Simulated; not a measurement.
# HfZn2: a trial structure relaxed, part 2 of 4

Where does HfZn2 go from the start given, fluorite type (Fm-3m, No. 225)?

DFT PBE, scalar-relativistic, plane waves, PAW.

### 3 Coarse relaxation

Input file input.yaml:

```yaml
crystal:
  lattice:
    - [0.0, 2.8956245641, 2.8956245641]
    - [2.8956245641, 0.0, 2.8956245641]
    - [2.8956245641, 2.8956245641, 0.0]
  atoms:
    - { symbol: Hf, position: [0.0, 0.0, 0.0] }
    - { symbol: Zn, position: [0.25, 0.25, 0.25] }
    - { symbol: Zn, position: [0.75, 0.75, 0.75] }
basis:
  ecutwfc: 420
kpoints:
  mp_grid: { grid: [6, 6, 6] }
hamiltonian:
  xc: pbe
scf:
  occupations: { method: gaussian, width: 0.1 }
  lower_state_search: "off"
output:
  forces: true
  stress: true
  eigenvalues: true
relax:
  adjacent_minimum: "off"
  f_tol: 0.04
  max_steps: 70
  cell: { stress_tol: 0.4 }
```

Command:

```console
dft run input.yaml --threads 1 --pin off --max-ram 2560MiB --backend cpu --events-out ev --progress --plain --runs-dir out
```

The log of the run:

```text
Warning: RAYON_NUM_THREADS=1 ignored (pool sized by the plan → 1); use --threads N
Engine: dft, aarch64-unknown-linux-gnu
Pseudopotentials: kind: paw
Pseudopotential: Hf, paw, valence charge 26, recommended cutoff 420 eV (normal), Hf.paw
Pseudopotential: Zn, paw, valence charge 12, recommended cutoff 420 eV (normal), Zn.paw
Functional definition: PBE
  parameter kappa = 0.804
  parameter beta = 0.06672455060314922
  exchange = pbe_x(kappa = kappa, mu = beta*pi^2/3)
  correlation = pbe_c(beta = beta)
Crystal: 3 atoms, lattice volume = 48.558 Å³
Basis set: ecut = 420 eV, 941 PW (Γ), exchange–correlation on 60×60×60 points (8 copies of the dense FFT grid, shifted against one another)
Bands: 30, of which v1, the nominal top of the filled ones, is band 25 counted from 1 (24 counted from 0)
Symmetry: 48 space group operations
Space group: Fm-3m (ITA 225), of the structure as read, at distance tolerance 3.6e-5 Å
k-points: 16 of 216
Non-local potential: Hf, projectors of the file, l = 0: 3, l = 1: 2, l = 2: 2, l = 3: 3
Non-local potential: Zn, projectors of the file, l = 0: 2, l = 1: 2, l = 2: 3, l = 3: 1
PAW form: soft (Blöchl's): semilocal exchange-correlation on the pseudo side does not see the compensation charge
PAW one-centre angular grid: Hf, 590 points (default); XC on 64 Gauss nodes
PAW one-centre angular grid: Zn, 590 points (default); XC on 64 Gauss nodes
Initial density: superposition of atomic densities (neutral atoms: chi_scale 0, normalization atom), corrected by the library's trained network
Initial wavefunctions: pseudopotential atomic-orbital guess
Functional: x = pbe(κ = 0.804, μ = 0.2195149727645171), c = pbe(β = 0.06672455060314922)
SCF iter   1: F=—  HF=-22357.080738 eV  |F-HF|=—  |Δ(HF+E_count)|=         —  Δρ=2.15e-3  dr2=1.71e-3  ethr=1.77e-3  ⟨swp⟩=5.8  Hψ=1798  notcnv=0
preconditioner: auto → LDOS  [insulator: Δε(μ)=0.138 eV  Ē_g=14.072 eV  σ=0.100 eV  W_gap=0.66  n_scr=14 (ndim 8)  ℏωp=36.9 eV  f_vac=0.018  D(μ)=1.83/eV (n_scr^D=14)  ε∞_Penn≈7.9  β→1.0]
SCF iter   2: F=—  HF=-22357.080405 eV  |F-HF|=—  |Δ(HF+E_count)|=   3.32e-4  Δρ=4.01e-4  dr2=7.07e-5  ethr=3.42e-6  ⟨swp⟩=2.6  Hψ=1032  notcnv=0
SCF iter   3: F=—  HF=-22357.080458 eV  |F-HF|=—  |Δ(HF+E_count)|=   5.29e-5  Δρ=2.26e-4  dr2=1.47e-5  ethr=1.41e-7  ⟨swp⟩=2.4  Hψ=875  notcnv=0
SCF iter   4: F=—  HF=-22357.080431 eV  |F-HF|=—  |Δ(HF+E_count)|=   2.70e-5  Δρ=1.27e-4  dr2=4.90e-6  ethr=2.93e-8  ⟨swp⟩=3.1  Hψ=953  notcnv=0
SCF iter   5: F=—  HF=-22357.080429 eV  |F-HF|=—  |Δ(HF+E_count)|=   2.33e-6  Δρ=4.17e-5  dr2=7.53e-7  ethr=9.79e-9  ⟨swp⟩=2.0  Hψ=861  notcnv=0
SCF iter   6: F=—  HF=-22357.080429 eV  |F-HF|=—  |Δ(HF+E_count)|=   2.60e-8  Δρ=2.62e-5  dr2=1.83e-7  ethr=1.51e-9  ⟨swp⟩=2.2  Hψ=854  notcnv=0
SCF iter   7: F=-22357.080429 eV  HF=-22357.080429 eV  |F-HF|=4.71e-9  |Δ(HF+E_count)|=   1.46e-8  Δρ=6.96e-6  dr2=1.36e-8  ethr=2.00e-10  ⟨swp⟩=7.9  Hψ=2294  notcnv=0
SCF 1 converged in 7 iterations: F = -22357.080429 eV  dr2 = 1.36e-8
relax step   1: F+E_penalty+E_count = -22357.08042905 eV  Δ(F+E_penalty+E_count) = +0.000e0 eV  max|allowed force component| = 8.481e-18 eV/Å  Δτ_max = 0.0000 Å  P = +31.202 GPa  Ω = 48.558 Å³  (7 SCF iters, dr2 threshold 1.00e-7 eV, accepted)
Crystal: 3 atoms, lattice volume = 56.011 Å³
Basis set: ecut = 420 eV, 1067 PW (Γ), exchange–correlation on 60×60×60 points (8 copies of the dense FFT grid, shifted against one another)
Initial density: handed on by an earlier stage of this run
Initial wavefunctions: those handed on with the density
iter 1 solved again at ethr=5.89e-4 eV; its pass at ethr=3.10e-3 eV (dr2=2.95e-1 eV) is discarded
SCF iter   1: F=—  HF=-22358.074542 eV  |F-HF|=—  |Δ(HF+E_count)|=         —  Δρ=2.35e-2  dr2=2.95e-1  ethr=5.89e-4  ⟨swp⟩=1.0  Hψ=2724  notcnv=0
preconditioner: auto → LDOS  [insulator: Δε(μ)=0.114 eV  Ē_g=13.779 eV  σ=0.100 eV  W_gap=0.57  n_scr=14 (ndim 8)  ℏωp=34.4 eV  f_vac=0.036  D(μ)=1.81/eV (n_scr^D=14)  ε∞_Penn≈7.2  β→1.0]
SCF iter   2: F=—  HF=-22358.189032 eV  |F-HF|=—  |Δ(HF+E_count)|=   1.14e-1  Δρ=4.15e-2  dr2=5.39e-1  ethr=5.89e-4  ⟨swp⟩=3.2  Hψ=1041  notcnv=0  recentre
SCF iter   3: F=—  HF=-22357.993541 eV  |F-HF|=—  |Δ(HF+E_count)|=   1.95e-1  Δρ=8.10e-3  dr2=3.56e-2  ethr=5.89e-4  ⟨swp⟩=3.0  Hψ=958  notcnv=0  defer=11
SCF iter   4: F=—  HF=-22357.981590 eV  |F-HF|=—  |Δ(HF+E_count)|=   1.20e-2  Δρ=1.34e-3  dr2=1.28e-3  ethr=7.13e-5  ⟨swp⟩=2.0  Hψ=880  notcnv=0  defer=11
SCF iter   5: F=—  HF=-22357.981866 eV  |F-HF|=—  |Δ(HF+E_count)|=   2.76e-4  Δρ=9.03e-4  dr2=2.64e-4  ethr=2.55e-6  ⟨swp⟩=2.0  Hψ=870  notcnv=0  defer=11
SCF iter   6: F=—  HF=-22357.981357 eV  |F-HF|=—  |Δ(HF+E_count)|=   5.10e-4  Δρ=2.06e-4  dr2=1.19e-5  ethr=5.28e-7  ⟨swp⟩=2.0  Hψ=869  notcnv=0  defer=11
SCF iter   7: F=—  HF=-22357.981348 eV  |F-HF|=—  |Δ(HF+E_count)|=   8.55e-6  Δρ=6.56e-5  dr2=1.06e-6  ethr=2.39e-8  ⟨swp⟩=2.0  Hψ=870  notcnv=0  defer=11
SCF iter   8: F=-22357.981349 eV  HF=-22357.981349 eV  |F-HF|=1.45e-7  |Δ(HF+E_count)|=   1.17e-6  Δρ=7.93e-6  dr2=2.40e-8  ethr=6.00e-10  ⟨swp⟩=8.9  Hψ=2504  notcnv=0
SCF 2 converged in 8 iterations: F = -22357.981349 eV  dr2 = 2.40e-8
relax step   2: F+E_penalty+E_count = -22357.98134904 eV  Δ(F+E_penalty+E_count) = -9.009e-1 eV  max|allowed force component| = 8.789e-17 eV/Å  Δτ_max = 0.0000 Å  P = +10.019 GPa  Ω = 56.011 Å³  energy of the carried Pulay correction = -4.469e-3 eV  (8 SCF iters, dr2 threshold 3.00e-7 eV, accepted)
Crystal: 3 atoms, lattice volume = 60.385 Å³
Basis set: ecut = 420 eV, 1243 PW (Γ), exchange–correlation on 60×60×60 points (8 copies of the dense FFT grid, shifted against one another)
iter 1 solved again at ethr=1.39e-4 eV; its pass at ethr=3.10e-3 eV (dr2=6.94e-2 eV) is discarded
SCF iter   1: F=—  HF=-22358.165901 eV  |F-HF|=—  |Δ(HF+E_count)|=         —  Δρ=1.10e-2  dr2=6.83e-2  ethr=1.39e-4  ⟨swp⟩=1.9  Hψ=2740  notcnv=0
preconditioner: auto → LDOS  [insulator: Δε(μ)=0.108 eV  Ē_g=13.435 eV  σ=0.100 eV  W_gap=0.54  n_scr=14 (ndim 8)  ℏωp=33.1 eV  f_vac=0.037  D(μ)=1.86/eV (n_scr^D=14)  ε∞_Penn≈7.1  β→1.0]
SCF iter   2: F=—  HF=-22358.191390 eV  |F-HF|=—  |Δ(HF+E_count)|=   2.55e-2  Δρ=1.85e-2  dr2=1.18e-1  ethr=1.37e-4  ⟨swp⟩=3.5  Hψ=1034  notcnv=0  recentre
SCF iter   3: F=—  HF=-22358.147366 eV  |F-HF|=—  |Δ(HF+E_count)|=   4.40e-2  Δρ=3.68e-3  dr2=7.67e-3  ethr=1.37e-4  ⟨swp⟩=2.0  Hψ=902  notcnv=0  defer=8
SCF iter   4: F=—  HF=-22358.144944 eV  |F-HF|=—  |Δ(HF+E_count)|=   2.42e-3  Δρ=5.43e-4  dr2=2.35e-4  ethr=1.53e-5  ⟨swp⟩=2.0  Hψ=694  notcnv=0  defer=8
SCF iter   5: F=—  HF=-22358.144944 eV  |F-HF|=—  |Δ(HF+E_count)|=   1.38e-7  Δρ=7.40e-5  dr2=1.91e-6  ethr=4.70e-7  ⟨swp⟩=2.0  Hψ=856  notcnv=0  defer=8
SCF iter   6: F=—  HF=-22358.144945 eV  |F-HF|=—  |Δ(HF+E_count)|=   1.38e-6  Δρ=3.86e-5  dr2=9.60e-7  ethr=6.00e-10  ⟨swp⟩=8.4  Hψ=2549  notcnv=0
SCF iter   7: F=-22358.144944 eV  HF=-22358.144944 eV  |F-HF|=5.58e-8  |Δ(HF+E_count)|=   8.20e-7  Δρ=1.32e-5  dr2=8.10e-8  ethr=6.00e-10  ⟨swp⟩=3.5  Hψ=2298  notcnv=0
SCF 3 converged in 7 iterations: F = -22358.144944 eV  dr2 = 8.10e-8
relax step   3: F+E_penalty+E_count = -22358.14494409 eV  Δ(F+E_penalty+E_count) = -1.636e-1 eV  max|allowed force component| = 3.547e-17 eV/Å  Δτ_max = 0.0000 Å  P = +2.571 GPa  Ω = 60.385 Å³  energy of the carried Pulay correction = -6.810e-3 eV  (7 SCF iters, dr2 threshold 3.00e-7 eV, accepted)
Crystal: 3 atoms, lattice volume = 62.057 Å³
iter 1 solved again at ethr=1.62e-5 eV; its pass at ethr=3.10e-3 eV (dr2=8.12e-3 eV) is discarded
SCF iter   1: F=—  HF=-22358.161368 eV  |F-HF|=—  |Δ(HF+E_count)|=         —  Δρ=3.78e-3  dr2=8.13e-3  ethr=1.62e-5  ⟨swp⟩=2.0  Hψ=2479  notcnv=0
preconditioner: auto → LDOS  [insulator: Δε(μ)=0.113 eV  Ē_g=13.292 eV  σ=0.100 eV  W_gap=0.57  n_scr=14 (ndim 8)  ℏωp=32.7 eV  f_vac=0.037  D(μ)=1.81/eV (n_scr^D=14)  ε∞_Penn≈7.0  β→1.0]
SCF iter   2: F=—  HF=-22358.164420 eV  |F-HF|=—  |Δ(HF+E_count)|=   3.05e-3  Δρ=6.19e-3  dr2=1.35e-2  ethr=1.62e-5  ⟨swp⟩=3.3  Hψ=926  notcnv=0  recentre
SCF iter   3: F=—  HF=-22358.159205 eV  |F-HF|=—  |Δ(HF+E_count)|=   5.21e-3  Δρ=1.27e-3  dr2=9.09e-4  ethr=1.62e-5  ⟨swp⟩=2.0  Hψ=832  notcnv=0
SCF iter   4: F=—  HF=-22358.158928 eV  |F-HF|=—  |Δ(HF+E_count)|=   2.77e-4  Δρ=1.62e-4  dr2=2.13e-5  ethr=1.82e-6  ⟨swp⟩=2.0  Hψ=694  notcnv=0
SCF iter   5: F=—  HF=-22358.158941 eV  |F-HF|=—  |Δ(HF+E_count)|=   1.31e-5  Δρ=3.78e-5  dr2=7.17e-7  ethr=4.26e-8  ⟨swp⟩=2.0  Hψ=862  notcnv=0
SCF iter   6: F=-22358.158940 eV  HF=-22358.158940 eV  |F-HF|=4.13e-8  |Δ(HF+E_count)|=   1.03e-6  Δρ=1.71e-5  dr2=1.10e-7  ethr=6.00e-10  ⟨swp⟩=7.6  Hψ=2534  notcnv=0
SCF 4 converged in 6 iterations: F = -22358.158940 eV  dr2 = 1.10e-7
relax step   4: F+E_penalty+E_count = -22358.15894038 eV  Δ(F+E_penalty+E_count) = -1.400e-2 eV  max|allowed force component| = 3.701e-17 eV/Å  Δτ_max = 0.0000 Å  P = +0.318 GPa  Ω = 62.057 Å³  energy of the carried Pulay correction = -7.656e-3 eV  (6 SCF iters, dr2 threshold 3.00e-7 eV, accepted)
Initial wavefunctions: pseudopotential atomic-orbital guess (no wavefunctions were taken with the density)
iter 1 solved again at ethr=1.58e-7 eV; its pass at ethr=3.10e-3 eV (dr2=7.91e-5 eV) is discarded
SCF iter   1: F=—  HF=-22358.155229 eV  |F-HF|=—  |Δ(HF+E_count)|=         —  Δρ=2.07e-3  dr2=8.54e-5  ethr=1.58e-7  ⟨swp⟩=3.2  Hψ=3069  notcnv=0
preconditioner: auto → LDOS  [insulator: Δε(μ)=0.120 eV  Ē_g=13.256 eV  σ=0.100 eV  W_gap=0.59  n_scr=14 (ndim 8)  ℏωp=32.7 eV  f_vac=0.037  D(μ)=1.73/eV (n_scr^D=14)  ε∞_Penn≈7.1  β→1.0]
SCF iter   2: F=—  HF=-22358.171401 eV  |F-HF|=—  |Δ(HF+E_count)|=   1.62e-2  Δρ=6.90e-4  dr2=1.88e-4  ethr=1.58e-7  ⟨swp⟩=3.3  Hψ=1046  notcnv=0
SCF iter   3: F=—  HF=-22358.171089 eV  |F-HF|=—  |Δ(HF+E_count)|=   3.11e-4  Δρ=3.04e-4  dr2=1.68e-5  ethr=1.58e-7  ⟨swp⟩=2.0  Hψ=880  notcnv=0
SCF iter   4: F=—  HF=-22358.171272 eV  |F-HF|=—  |Δ(HF+E_count)|=   1.82e-4  Δρ=9.16e-5  dr2=1.79e-6  ethr=3.37e-8  ⟨swp⟩=2.0  Hψ=703  notcnv=0
SCF iter   5: F=—  HF=-22358.171297 eV  |F-HF|=—  |Δ(HF+E_count)|=   2.46e-5  Δρ=3.22e-5  dr2=7.00e-7  ethr=3.59e-9  ⟨swp⟩=2.0  Hψ=880  notcnv=0
SCF iter   6: F=—  HF=-22358.171297 eV  |F-HF|=—  |Δ(HF+E_count)|=   3.09e-7  Δρ=1.51e-5  dr2=1.68e-7  ethr=1.40e-9  ⟨swp⟩=2.3  Hψ=832  notcnv=0
SCF iter   7: F=—  HF=-22358.171297 eV  |F-HF|=—  |Δ(HF+E_count)|=   3.45e-8  Δρ=3.35e-6  dr2=8.73e-9  ethr=3.36e-10  ⟨swp⟩=2.0  Hψ=858  notcnv=0
SCF iter   8: F=-22358.171297 eV  HF=-22358.171297 eV  |F-HF|=5.09e-11  |Δ(HF+E_count)|=   1.58e-9  Δρ=4.95e-7  dr2=1.74e-10  ethr=3.84e-12  ⟨swp⟩=5.2  Hψ=2040  notcnv=0
SCF 5 converged in 8 iterations: F = -22358.171297 eV  dr2 = 1.74e-10
relax step   5: F+E_penalty+E_count = -22358.17129689 eV  Δ(F+E_penalty+E_count) = -1.236e-2 eV  max|allowed force component| = 3.238e-17 eV/Å  Δτ_max = 0.0000 Å  P = +0.594 GPa  Ω = 62.057 Å³  stress off target by 5.94e-1 GPa  SCF on the basis re-selected at this cell (its energy is not comparable with the rows above)  (8 SCF iters)
basis re-selected at this cell: Δ(F+E_penalty+E_count) = -1.236e-2 eV, ΔP = +0.276 GPa vs the last step (what re-selecting the basis moved, of the pressure what is left beyond the Pulay correction that the steps carried, after the strain that the cell walked since its last selection, with what the two solves' SCF thresholds leave and, on support functions, any second-order correction that the steps lacked; it is no measure of the basis error at this ecutwfc). This SCF's stress stands 5.94e-1 GPa from its target on what of the cell is left free (relax.cell.stress_tol is 4.00e-1 GPa) and its largest allowed force component is 3.24e-17 eV/Å (relax.f_tol is 4.00e-2 eV/Å): not within both, so this SCF does not close the relaxation
Crystal: 3 atoms, lattice volume = 62.531 Å³
iter 1 solved again at ethr=1.68e-6 eV; its pass at ethr=3.10e-3 eV (dr2=8.39e-4 eV) is discarded
SCF iter   1: F=—  HF=-22358.172255 eV  |F-HF|=—  |Δ(HF+E_count)|=         —  Δρ=1.01e-3  dr2=5.95e-4  ethr=1.68e-6  ⟨swp⟩=2.1  Hψ=2127  notcnv=0
preconditioner: auto → LDOS  [insulator: Δε(μ)=0.116 eV  Ē_g=13.240 eV  σ=0.100 eV  W_gap=0.58  n_scr=14 (ndim 8)  ℏωp=32.5 eV  f_vac=0.038  D(μ)=1.78/eV (n_scr^D=14)  ε∞_Penn≈7.0  β→1.0]
SCF iter   2: F=—  HF=-22358.172509 eV  |F-HF|=—  |Δ(HF+E_count)|=   2.54e-4  Δρ=1.71e-3  dr2=1.03e-3  ethr=1.19e-6  ⟨swp⟩=2.0  Hψ=705  notcnv=0  recentre
SCF iter   3: F=—  HF=-22358.172091 eV  |F-HF|=—  |Δ(HF+E_count)|=   4.18e-4  Δρ=3.10e-4  dr2=5.69e-5  ethr=1.19e-6  ⟨swp⟩=2.0  Hψ=704  notcnv=0
SCF iter   4: F=—  HF=-22358.172091 eV  |F-HF|=—  |Δ(HF+E_count)|=   4.73e-7  Δρ=5.09e-5  dr2=1.68e-6  ethr=1.14e-7  ⟨swp⟩=2.0  Hψ=704  notcnv=0
SCF iter   5: F=-22358.172090 eV  HF=-22358.172091 eV  |F-HF|=1.55e-7  |Δ(HF+E_count)|=   4.90e-8  Δρ=9.14e-6  dr2=4.27e-8  ethr=6.00e-10  ⟨swp⟩=5.9  Hψ=2216  notcnv=0
SCF 6 converged in 5 iterations: F = -22358.172090 eV  dr2 = 4.27e-8
relax step   6: F+E_penalty+E_count = -22358.17209046 eV  Δ(F+E_penalty+E_count) = -7.936e-4 eV  max|allowed force component| = 3.441e-17 eV/Å  Δτ_max = 0.0000 Å  P = +0.044 GPa  Ω = 62.531 Å³  energy of the carried Pulay correction = -1.460e-4 eV  (5 SCF iters, dr2 threshold 3.00e-7 eV, accepted)
iter 1 solved again at ethr=1.07e-8 eV; its pass at ethr=3.10e-3 eV (dr2=5.34e-6 eV) is discarded
SCF iter   1: F=—  HF=-22358.172241 eV  |F-HF|=—  |Δ(HF+E_count)|=         —  Δρ=1.60e-5  dr2=7.37e-8  ethr=1.07e-8  ⟨swp⟩=4.1  Hψ=3442  notcnv=0
preconditioner: auto → LDOS  [insulator: Δε(μ)=0.118 eV  Ē_g=13.230 eV  σ=0.100 eV  W_gap=0.58  n_scr=14 (ndim 8)  ℏωp=32.5 eV  f_vac=0.038  D(μ)=1.76/eV (n_scr^D=14)  ε∞_Penn≈7.0  β→1.0]
SCF iter   2: F=—  HF=-22358.172245 eV  |F-HF|=—  |Δ(HF+E_count)|=   4.31e-6  Δρ=2.91e-5  dr2=3.11e-7  ethr=1.47e-10  ⟨swp⟩=3.6  Hψ=1238  notcnv=0
SCF iter   3: F=—  HF=-22358.172244 eV  |F-HF|=—  |Δ(HF+E_count)|=   3.95e-7  Δρ=1.36e-5  dr2=6.75e-8  ethr=1.47e-10  ⟨swp⟩=3.4  Hψ=1082  notcnv=0
SCF iter   4: F=—  HF=-22358.172244 eV  |F-HF|=—  |Δ(HF+E_count)|=   3.62e-8  Δρ=4.33e-6  dr2=8.79e-9  ethr=1.35e-10  ⟨swp⟩=2.0  Hψ=813  notcnv=0
SCF iter   5: F=-22358.172244 eV  HF=-22358.172244 eV  |F-HF|=6.11e-10  |Δ(HF+E_count)|=   5.27e-9  Δρ=8.11e-7  dr2=4.90e-10  ethr=3.84e-12  ⟨swp⟩=3.6  Hψ=2194  notcnv=0
SCF 7 converged in 5 iterations: F = -22358.172244 eV  dr2 = 4.90e-10
relax step   7: F+E_penalty+E_count = -22358.17224441 eV  Δ(F+E_penalty+E_count) = -1.539e-4 eV  max|allowed force component| = 8.172e-17 eV/Å  Δτ_max = 0.0000 Å  P = +0.041 GPa  Ω = 62.531 Å³  stress off target by 4.09e-2 GPa  SCF on the basis re-selected at this cell (its energy is not comparable with the rows above)  (5 SCF iters)
basis re-selected at this cell: Δ(F+E_penalty+E_count) = -1.539e-4 eV, ΔP = -0.004 GPa vs the last step (what re-selecting the basis moved, of the pressure what is left beyond the Pulay correction that the steps carried, after the strain that the cell walked since its last selection, with what the two solves' SCF thresholds leave and, on support functions, any second-order correction that the steps lacked; it is no measure of the basis error at this ecutwfc). This SCF's stress stands 4.09e-2 GPa from its target on what of the cell is left free (relax.cell.stress_tol is 4.00e-1 GPa) and its largest allowed force component is 8.17e-17 eV/Å (relax.f_tol is 4.00e-2 eV/Å): within both
SCF converged after 5 iterations
Free energy (F): -22358.172244 eV
Harris-Foulkes:  -22358.172244 eV  (|F-HF|=6.11e-10)
Internal energy: -22358.163445 eV  (E = F + TS)
E sigma→0 (E₀):  -22358.167845 eV
Entropy (-TS):   -0.008800 eV (-2.933 meV/atom)
Fermi energy:    11.490086 eV
--- Per-component energies (eV) ---
  E_band       = -70.243140
  E_kinetic    = 684.228984
  E_local      = -9623.664007  (includes V_loc(G=0)·N_el)
  E_nonlocal   = -29.689552
  E_hartree    = 4308.940076
  E_xc         = -575.008972
  E_vxc        = -370.575122  (∫ρ·V_xc dr)
  E_paw        = -10570.129629  (= ΣΔE_a)
  E_vpaw       = 651.576367  (= ΣTr[D̂ρ^β])
  E_aug_tail   = -0.000769  (compensation charges beyond the density's cutoff)
  E_ewald      = -6552.839575
  E_smearing   = -0.008800  (= −TS)
  E_closure    = -0.000000  (closes the sum)
  Σ components = -22358.172244   (vs F -22358.172244, Δ=0.00e0)
--- Forces (eV/Å), atoms counted from 1 ---
  atom   1  Hf    -0.00000000     0.00000000    -0.00000000
  atom   2  Zn    -0.00000000    -0.00000000    -0.00000000
  atom   3  Zn     0.00000000     0.00000000     0.00000000
  max |Σ_I F_I| component: 4.63e-17 eV/Å
--- Stress (GPa, compression-positive) ---
        0.040884      -0.000000      -0.000000
       -0.000000       0.040884      -0.000000
       -0.000000      -0.000000       0.040884
  P = ⅓ Tr σ = 0.0409 GPa (0.409 kbar)
--- Band table (eV; the first three rows and the last of 16) ---
  k-point 0: bands = ["-50.8560", "-19.5190", "-19.5190", "-19.5190", "-0.8438", "-0.8438", "-0.8438", "-0.8310", "-0.8287", "-0.8287", "-0.8287", "3.5940", "4.1990", "4.1990", "4.3878", "4.3878", "4.3878", "4.6164", "4.6164", "4.6164", "4.8408", "4.8408", "10.3737", "10.3737", "10.3737", "13.3101", "13.3101", "13.7166", "18.5483", "18.5483"]
  k-point 1: bands = ["-50.8559", "-19.5244", "-19.5198", "-19.5198", "-0.8444", "-0.8435", "-0.8435", "-0.8305", "-0.8302", "-0.8302", "-0.8287", "3.9234", "4.2413", "4.2413", "4.3868", "4.4002", "4.4002", "4.6020", "4.6020", "4.6417", "4.7925", "4.7925", "9.5231", "10.5937", "10.5937", "13.0856", "13.0856", "14.8384", "16.3637", "17.9658"]
  k-point 2: bands = ["-50.8558", "-19.5351", "-19.5213", "-19.5213", "-0.8456", "-0.8429", "-0.8429", "-0.8330", "-0.8330", "-0.8295", "-0.8286", "4.3097", "4.3549", "4.3549", "4.4302", "4.4302", "4.5127", "4.5652", "4.5652", "4.6737", "4.6737", "5.0966", "8.2225", "10.9697", "10.9697", "13.0686", "13.0686", "13.6856", "15.8335", "16.1680"]
  k-point 15: bands = ["-50.8555", "-19.5371", "-19.5300", "-19.5264", "-0.8438", "-0.8438", "-0.8437", "-0.8355", "-0.8334", "-0.8325", "-0.8283", "4.2571", "4.3020", "4.3218", "4.4530", "4.4851", "4.4957", "4.5406", "4.5423", "4.6399", "4.7376", "7.7887", "8.1277", "8.6199", "10.2428", "12.4963", "13.1334", "13.2843", "13.5302", "14.8394"]
--- Relaxed structure (5 steps of the walk, 5 accepted, 2 SCFs on fresh bases) ---
  F+E_penalty+E_count = -22358.17224441 eV   max|allowed force component| = 8.172e-17 eV/Å   (the final SCF, on the basis selected at the relaxed cell)
  cell:  # Å, volume = 62.5311 Å³
    - [-1.8247801038200985e-33, 3.1503243498652376, 3.1503243498652376]
    - [3.1503243498652376, -1.187858610629419e-33, 3.1503243498652376]
    - [3.1503243498652376, 3.1503243498652376, -1.783380211513456e-34]
  atoms:
    - { symbol: Hf, position: [-3.3875081442508623e-34, 2.446413376663167e-34, 3.862963077446241e-34] }
    - { symbol: Zn, position: [0.25, 0.25, 0.25] }
    - { symbol: Zn, position: [0.7499999999999999, 0.7499999999999999, 0.7499999999999999] }
```

Wall time 12 s (1 thread of Arm Neoverse V2, shared host); peak memory 0.34 GiB.

Relaxation path:

```
step  E - E(step 1) (eV/cell)  largest force component (eV/Å)  pressure (GPa)  volume (Å³)
   1                   0.0000                          0.0000           31.20        48.56
   2                  -0.9009                          0.0000           10.02        56.01
   3                  -1.0645                          0.0000            2.57        60.38
   4                  -1.0785                          0.0000            0.32        62.06
   5                  -1.0909                          0.0000            0.59        62.06
   6                  -1.0917                          0.0000            0.04        62.53
   7                  -1.0918                          0.0000            0.04        62.53
```

Step 1 is the start. Steps 5, 7 each repeat the geometry before them on a plane-wave basis chosen anew, so the energy can jump there without any move.

Lengths and angles in the start's conventional setting:

|  | before | after | change |
| --- | --- | --- | --- |
| a (Å) | 5.791 | 6.301 | +8.8 % |
| b (Å) | 5.791 | 6.301 | +8.8 % |
| c (Å) | 5.791 | 6.301 | +8.8 % |
| volume (Å³/atom) | 16.19 | 20.84 | +28.8 % |
| shortest distance (Å) | 2.508 | 2.728 | +8.8 % |
| space group (0.01 Å) | Fm-3m | Fm-3m | same |

The run keeps the 48 symmetry operations of the start, so it could not have lowered the symmetry.

(Continued in part 3 of 4.)
